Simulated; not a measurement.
# LaI: the cost of one run

Program: an electronic-structure code. Level of theory: DFT PBE, scalar-relativistic, plane waves, PAW. These are calculated values, not measurements.

**1. The system as given**

Symmetry: P6_3/mmc, No. 194, hexagonal system. Conventional cell: a = 3.929 Å, b = 3.929 Å, c = 9.712 Å, α = 90.00°, β = 90.00°, γ = 120.00°. La (site symmetry -3m) has 6 I at 3.32 Å as nearest neighbours. I (site symmetry -6m2) has 6 La at 3.32 Å as nearest neighbours.

Coordinates:

```cif
data_structure
_symmetry_space_group_name_H-M 'P6_3/mmc'
_symmetry_Int_Tables_number 194
_cell_length_a 3.9292
_cell_length_b 3.9292
_cell_length_c 9.7120
_cell_angle_alpha 90.000
_cell_angle_beta 90.000
_cell_angle_gamma 120.000
_cell_volume 129.85
loop_
_atom_site_label
_atom_site_type_symbol
_atom_site_symmetry_multiplicity
_atom_site_Wyckoff_symbol
_atom_site_fract_x
_atom_site_fract_y
_atom_site_fract_z
_atom_site_occupancy
La1 La 2 a 0.00000 0.00000 0.00000 1
I1 I 2 c 0.33333 0.66667 0.25000 1
```

Source of the structure: the Crystallography Open Database.

(A quick probe on a coarse mesh, which set the mesh and smearing, is not shown.)

**3. The relaxation**

The input, input.yaml:

```yaml
crystal:
  lattice:
    - [3.929201631, 0.0, 0.0]
    - [-1.9646008154, 3.4027884289, 0.0]
    - [0.0, 0.0, 9.7120008381]
  atoms:
    - { symbol: La, position: [0.0, 0.0, 0.0] }
    - { symbol: La, position: [0.0, 0.0, 0.5] }
    - { symbol: I, position: [0.3333333333, 0.6666666667, 0.25] }
    - { symbol: I, position: [0.6666666667, 0.3333333333, 0.75] }
basis:
  ecutwfc: 420
kpoints:
  mp_grid: { grid: [12, 12, 6] }
hamiltonian:
  xc: pbe
scf:
  occupations: { method: gaussian, width: 0.1 }
output:
  forces: true
  stress: true
  eigenvalues: true
  write_density: true
  write_potential: true
  elf: true
  volumetric_format: npy
relax:
  adjacent_minimum: "off"
  f_tol: 0.005
  max_steps: 80
  cell: { stress_tol: 0.05 }
```

Launch:

```
$ dft run input.yaml --threads 4 --pin off --max-ram 10240MiB --backend cpu --events-out ev --progress --plain --runs-dir out
```

Q: Estimate wall time and peak memory on 4 threads of Arm Neoverse V1, shared host.

About 37 s, with a peak of 0.66 GiB.
